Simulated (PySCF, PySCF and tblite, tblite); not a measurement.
# C₅H₁₀Cl₂O: a path driven as rotation about a bond, and NMR exchange, part 2 of 2

PySCF and tblite. Atoms count from 0. The steps go on from the part before.

## Step 7: Shieldings, saddle of leg 1: B3LYP/pcSseg-1 in methanol

The job: settings as JSON, then the geometry in Å.

```
{"job": {"kind": "nmr", "xc": "B3LYP", "basis": "pcSseg-1", "solvent": "methanol", "pop": false}, "charge": 0, "multiplicity": 1}
C      1.773521    -1.198658     0.758387
C      1.217189     0.219675     0.742021
C      0.000449     0.312635    -0.182651
O     -1.022728    -0.482838     0.367475
C     -1.956403    -0.974034    -0.565082
C     -0.537651     1.754295    -0.384049
Cl    -0.460591     2.233765    -2.098470
Cl     0.290490     2.993601     0.574125
H      2.122074    -1.486554    -0.231202
H      1.003222    -1.896367     1.074540
H      2.608500    -1.262903     1.450593
H      0.908021     0.504023     1.747741
H      1.982394     0.914674     0.396574
H      0.282769    -0.081153    -1.171606
H     -2.656619    -1.584238     0.001495
H     -2.502049    -0.168579    -1.068091
H     -1.464338    -1.592050    -1.325089
H     -1.588249     1.794703    -0.086711
```

The log of the run:

```text
coarse grid: 15968 points
cycle   1  E = -1191.9630141245  dE =  8.005e-01  |g| = 7.055e-01  |ddm| = 3.687e+00
cycle   2  E = -1191.8216294895  dE =  1.414e-01  |g| = 1.110e+00  |ddm| = 1.503e+00
cycle   3  E = -1192.0638889061  dE = -2.423e-01  |g| = 1.045e-01  |ddm| = 1.007e+00
cycle   4  E = -1192.0659292463  dE = -2.040e-03  |g| = 4.101e-02  |ddm| = 1.084e-01
cycle   5  E = -1192.0663070816  dE = -3.778e-04  |g| = 8.020e-03  |ddm| = 3.585e-02
cycle   6  E = -1192.0663209160  dE = -1.383e-05  |g| = 2.147e-03  |ddm| = 9.016e-03
cycle   7  E = -1192.0663217312  dE = -8.151e-07  |g| = 6.746e-04  |ddm| = 2.377e-03
final grid: 144464 points
cycle   8  E = -1192.1293280040  dE = -4.786e-05  |g| = 7.342e-03  |ddm| = 2.919e-02
cycle   9  E = -1192.1293191166  dE =  8.887e-06  |g| = 9.660e-03  |ddm| = 1.283e-02
cycle  10  E = -1192.1293406503  dE = -2.153e-05  |g| = 1.180e-03  |ddm| = 7.625e-03
cycle  11  E = -1192.1293409363  dE = -2.861e-07  |g| = 2.050e-04  |ddm| = 1.104e-03
cycle  12  E = -1192.1293409450  dE = -8.615e-09  |g| = 4.407e-05  |ddm| = 1.825e-04
cycle  13  E = -1192.1293409453  dE = -3.429e-10  |g| = 1.910e-05  |ddm| = 4.900e-05
converged SCF energy = -1192.1293409453

GIAO shielding tensors (ppm)
atom      isotropic    diamagn.    paramagn.     s11        s22        s33       span
  0 C      168.486     244.508     -76.022    155.933    165.226    184.299     28.366
  1 C      148.465     245.910     -97.445    136.861    152.736    155.798     18.937
  2 C       82.227     245.541    -163.314     70.110     77.743     98.829     28.719
  3 O      272.510     399.430    -126.919    212.507    274.051    330.972    118.466
  4 C      120.218     243.607    -123.389     84.364     98.795    177.494     93.131
  5 C       87.127     244.155    -157.028     52.186    102.703    106.493     54.307
  6 Cl     621.021    1146.397    -525.375    263.281    598.873   1000.910    737.630
  7 Cl     696.862    1146.366    -449.504    431.185    675.559    983.842    552.657
  8 H       30.926      29.575       1.350     26.643     29.051     37.083     10.441
  9 H       30.581      30.472       0.109     25.428     30.605     35.711     10.283
 10 H       30.648      27.508       3.140     25.858     27.991     38.097     12.239
 11 H       30.379      30.794      -0.415     25.559     31.568     34.010      8.451
 12 H       29.800      30.132      -0.333     23.655     31.911     33.833     10.177
 13 H       28.215      32.638      -4.423     25.787     27.599     31.259      5.472
 14 H       27.859      28.538      -0.679     23.797     25.189     34.591     10.794
 15 H       27.957      29.233      -1.276     23.482     26.911     33.479      9.997
 16 H       28.341      29.693      -1.351     24.670     26.076     34.278      9.607
 17 H       25.455      28.915      -3.459     22.797     24.632     28.937      6.140
```

Run time: 34 s. Hardware: 1 thread of Arm Neoverse V2, shared host; peak memory 1.1 GiB.

This run: HOMO -7.45 eV, LUMO -0.10 eV; dipole 2.43 D.

Orbitals, density, ELF and potential are computed afterwards from the orbital file.

Frontier orbitals at B3LYP/pcSseg-1, with the share of their density that lies nearest to each atom:

```tsv
orbital	energy (eV)	lies on
HOMO	-7.45	O3 54 %; H15, H16 about 7 % each; C5 6 %
LUMO	-0.10	C5 31 %; Cl6 30 %; Cl7 24 %
```

ELF in a plane through or near 8 of the atoms.

Ten even steps from '0' (0.00) to '9' (1.00):
```
0000000000000000000000000000
0000000000001100000000000000
0000000000256543100000000000
0000000000488887520000000000
0000000000378689730000000000
0000000000167688400000000000
0000000014548541037720000000
0000000058475410599820000000
0000000047679767337400000000
0000000000034139227437860000
0000079983158743488599995000
0000199996577740164289994000
0000037866254640599845740000
0000000257630000699930000000
0000000356410000277400000000
0000000021000000000000000000
0000000000000000000000000000
0000000000000000000000000000
0000000000000000000000000000
0000000000000000000000000000
```
The map spans 11.6 Å across and 11.1 Å up, centred on the molecule. Atoms in the plane (x, y in Å): C0 (2.2, -0.7), C1 (1.3, 0.5), C2 (-0.1, 0.3), C4 (-1.7, -1.5), C5 (-1.0, 1.6), H9 (1.8, -1.6), H10 (3.2, -0.5), H15 (-2.6, -0.8).

On the surface of density 0.002 e/bohr³ the electrostatic potential runs from -1.08 V near O3 to 1.28 V near H17.

## Step 8: Shieldings, end: B3LYP/pcSseg-1 in methanol

The job: settings as JSON, then the geometry in Å.

```
{"job": {"kind": "nmr", "xc": "B3LYP", "basis": "pcSseg-1", "solvent": "methanol", "pop": false}, "charge": 0, "multiplicity": 1}
C      1.596894    -1.221226     0.797243
C      1.106528     0.221082     0.827466
C     -0.032825     0.433916    -0.179186
O     -1.140080    -0.341565     0.227779
C     -1.752219    -1.117693    -0.777681
C     -0.456365     1.910303    -0.209697
Cl    -1.778673     2.174148    -1.365477
Cl     0.897134     2.963517    -0.660020
H      2.007632    -1.466882    -0.179804
H      0.775155    -1.898714     1.013434
H      2.372671    -1.367406     1.543829
H      0.725933     0.457261     1.821975
H      1.927440     0.898571     0.595292
H      0.300629     0.139172    -1.183110
H     -2.543667    -1.674325    -0.279682
H     -2.188634    -0.498039    -1.565986
H     -1.040087    -1.820538    -1.224589
H     -0.819656     2.226101     0.770259
```

The log of the run:

```text
coarse grid: 15968 points
cycle   1  E = -1191.9715367992  dE =  7.995e-01  |g| = 6.950e-01  |ddm| = 3.687e+00
cycle   2  E = -1191.8392861046  dE =  1.323e-01  |g| = 1.083e+00  |ddm| = 1.502e+00
cycle   3  E = -1192.0691642160  dE = -2.299e-01  |g| = 1.039e-01  |ddm| = 1.013e+00
cycle   4  E = -1192.0711545742  dE = -1.990e-03  |g| = 4.056e-02  |ddm| = 1.069e-01
cycle   5  E = -1192.0715173228  dE = -3.627e-04  |g| = 8.614e-03  |ddm| = 3.560e-02
cycle   6  E = -1192.0715330845  dE = -1.576e-05  |g| = 2.250e-03  |ddm| = 9.417e-03
cycle   7  E = -1192.0715339511  dE = -8.666e-07  |g| = 8.637e-04  |ddm| = 2.572e-03
final grid: 144464 points
cycle   8  E = -1192.1351309960  dE = -4.496e-05  |g| = 7.819e-03  |ddm| = 2.847e-02
cycle   9  E = -1192.1351186685  dE =  1.233e-05  |g| = 1.082e-02  |ddm| = 1.421e-02
cycle  10  E = -1192.1351451225  dE = -2.645e-05  |g| = 1.208e-03  |ddm| = 8.651e-03
cycle  11  E = -1192.1351454230  dE = -3.005e-07  |g| = 2.131e-04  |ddm| = 1.145e-03
cycle  12  E = -1192.1351454323  dE = -9.326e-09  |g| = 4.821e-05  |ddm| = 2.019e-04
cycle  13  E = -1192.1351454327  dE = -3.984e-10  |g| = 2.143e-05  |ddm| = 5.415e-05
converged SCF energy = -1192.1351454327

GIAO shielding tensors (ppm)
atom      isotropic    diamagn.    paramagn.     s11        s22        s33       span
  0 C      168.993     245.358     -76.365    156.187    166.956    183.836     27.648
  1 C      149.537     246.578     -97.041    137.929    145.457    165.226     27.296
  2 C       87.096     244.563    -157.468     72.978     75.649    112.660     39.682
  3 O      291.002     398.791    -107.790    255.755    264.113    353.137     97.382
  4 C      117.240     242.810    -125.570     84.410     88.504    178.806     94.396
  5 C       88.903     244.693    -155.790     46.924    108.569    111.215     64.290
  6 Cl     688.005    1146.520    -458.515    441.007    607.223   1015.784    574.778
  7 Cl     681.056    1146.371    -465.315    381.987    656.756   1004.424    622.437
  8 H       30.881      29.883       0.998     26.738     29.074     36.831     10.092
  9 H       30.482      30.785      -0.304     25.507     30.639     35.298      9.791
 10 H       30.671      27.716       2.955     25.860     27.790     38.364     12.504
 11 H       30.646      31.133      -0.487     26.268     30.732     34.939      8.671
 12 H       29.710      30.348      -0.638     22.795     31.988     34.348     11.553
 13 H       28.768      31.822      -3.053     27.545     28.779     29.980      2.434
 14 H       27.918      28.460      -0.542     24.063     24.670     35.020     10.957
 15 H       27.513      28.992      -1.479     21.798     27.882     32.860     11.062
 16 H       28.213      29.842      -1.629     23.630     26.497     34.512     10.881
 17 H       26.045      28.528      -2.483     23.237     25.988     28.910      5.673
```

Run time: 27 s. Hardware: 1 thread of Arm Neoverse V2, shared host; peak memory 1 GiB.

In short: HOMO -7.31 eV, LUMO 0.01 eV; dipole 2.25 D.

## Step 9: Kinetics and line shapes

The job: settings as JSON, then the geometry in Å.

```
{"job": {"smiles": "CCC(OC)C(Cl)Cl", "charge": 0, "mult": 1, "motion": "rotation", "what": "crowded single bond", "atoms": [2, 5], "drives": [{"terms": [["t", [1, 2, 5, 6], 0.1111111111111111], ["t", [1, 2, 5, 7], 0.1111111111111111], ["t", [1, 2, 5, 17], 0.1111111111111111], ["t", [3, 2, 5, 6], 0.1111111111111111], ["t", [3, 2, 5, 7], 0.1111111111111111], ["t", [3, 2, 5, 17], 0.1111111111111111], ["t", [13, 2, 5, 6], 0.1111111111111111], ["t", [13, 2, 5, 7], 0.1111111111111111], ["t", [13, 2, 5, 17], 0.1111111111111111]], "by": 120, "n": 8}], "study": "path", "level": {"kind": "nmr", "xc": "B3LYP", "basis": "pcSseg-1", "solvent": "methanol"}, "fields": [80, 700, 800], "first": 3, "seed": 515, "kind": "path"}, "charge": 0, "multiplicity": 1}
C      1.840849    -1.166151     0.653536
C      1.234647     0.230557     0.630829
C     -0.031883     0.269500    -0.227729
O     -1.041775    -0.429608     0.456152
C     -2.077462    -0.944958    -0.343860
C     -0.483149     1.709977    -0.531393
Cl     0.681186     2.503820    -1.608807
Cl    -0.669205     2.656255     0.954537
H      2.160389    -1.463362    -0.343136
H      1.108105    -1.882777     1.014517
H      2.703952    -1.188452     1.313119
H      0.961545     0.527452     1.643372
H      1.955322     0.946642     0.234941
H      0.167552    -0.209473    -1.201743
H     -2.692473    -1.551396     0.317927
H     -2.698626    -0.156968    -0.782994
H     -1.679057    -1.572754    -1.149664
H     -1.448676     1.728013    -1.041259
```

The log of the run:

```text
stationary points (kcal/mol above the start)
  n  kind          group   xTB      DFT    lowest mode
  0  minimum      C1       0.00     0.00      41.5
  1  saddle       C1       1.81     4.82     -38.2
  2  minimum      C1       0.28     0.95      38.0

GFN2-xTB energies: T/K, barrier G, reaction G (kcal/mol), k forward, k back (1/s)
 150.00     2.26     0.34   1.61e+09   5.04e+09
 200.00     2.39     0.34   1.01e+10    2.4e+10
 250.00     2.54     0.34   3.16e+10    6.3e+10
 298.15     2.68     0.34   6.77e+10    1.2e+11
 350.00     2.83     0.33   1.24e+11      2e+11
 400.00     2.99     0.32   1.95e+11   2.92e+11
 500.00     3.30     0.30   3.77e+11   5.08e+11

B3LYP/pcSseg-1 + D3(BJ), IEF-PCM methanol energies: T/K, barrier G, reaction G (kcal/mol), k forward, k back (1/s)
 150.00     5.26     1.02   6.81e+04   2.07e+06
 200.00     5.40     1.02    5.3e+06   6.93e+07
 250.00     5.54     1.02    7.5e+07   5.86e+08
 298.15     5.68     1.02   4.26e+08   2.38e+09
 350.00     5.84     1.01   1.66e+09   7.08e+09
 400.00     5.99     1.00   4.46e+09   1.57e+10
 500.00     6.30     0.98   1.83e+10    4.9e+10
```

Barriers by level (kcal/mol; entropies in cal/(mol K)). Zero-point and thermal terms come from xTB in every row. ΔG‡ leaves symmetry out; the rate counts one path; effective ΔG‡, where given, is the barrier that would give that rate by Eyring's equation alone:

```tsv
level	ΔE‡	with zero-point	ΔH‡	ΔS‡	ΔG‡ (298 K)	ΔE of reaction	k at 298 K (1/s)	effective ΔG‡
GFN2-xTB	1.81	1.95	1.30	-4.6	2.68	0.28	6.8e+10	2.68
B3LYP/pcSseg-1 + D3(BJ), IEF-PCM methanol	4.82	4.95	4.31	-4.6	5.68	0.95	4.3e+08	5.68
```

Sites that the driver pairs across this motion, and where their lines would merge (no couplings; faster rotations or exchange between molecules can average them sooner):

```tsv
nucleus	sites: shielding (ppm)	proton frequency (MHz)	spread (Hz)	coalescence (K)	lines at 298 K
13C	C1: 154.6; C1 (end): 149.5	800	1023	not given	–
13C	C5: 93.3; C5 (end): 88.9	800	893	not given	–
13C	C4: 121.4; C4 (end): 117.2	800	836	not given	–
1H	H17: 25.18; H17 (end): 26.05	800	689	not given	–
1H	H11: 30.12; H11 (end): 30.65	800	423	not given	–
1H	H13: 28.45; H13 (end): 28.77	800	259	not given	–
17O	O3: 289.2; O3 (end): 291.0	800	196	not given	–
1H	H14, H15, H16: 28.08; H14, H15, H16 (end): 27.88	800	157	not given	–
```

A dash: the driver gave no coalescence for this row (it judged the minor form too scarce).

Rows that set an atom against itself at the end compare its shielding in the two forms.

Lines of quadrupolar nuclei are broad, so their coalescence could hardly be seen.

## Step 10: Results

What follows sums up all 2 parts.

| quantity | value |
| --- | --- |
| barrier (B3LYP/pcSseg-1 + D3(BJ), IEF-PCM methanol) | ΔE‡ 4.8, ΔG‡(298 K) 5.7 kcal/mol |
| barrier (GFN2-xTB) | ΔE‡ 1.8 kcal/mol |
| rate at 298 K | 4.3e+08 s⁻¹ |
| end of the path | 0.9 kcal/mol from the start |

**Reading.** The barrier is 4.8 kcal/mol at the DFT level (xTB: 1.8); with thermal terms and the count of paths the DFT value gives a rate of 4.3e+08 s⁻¹ at 298 K. An error of 1.4 kcal/mol changes that rate tenfold.
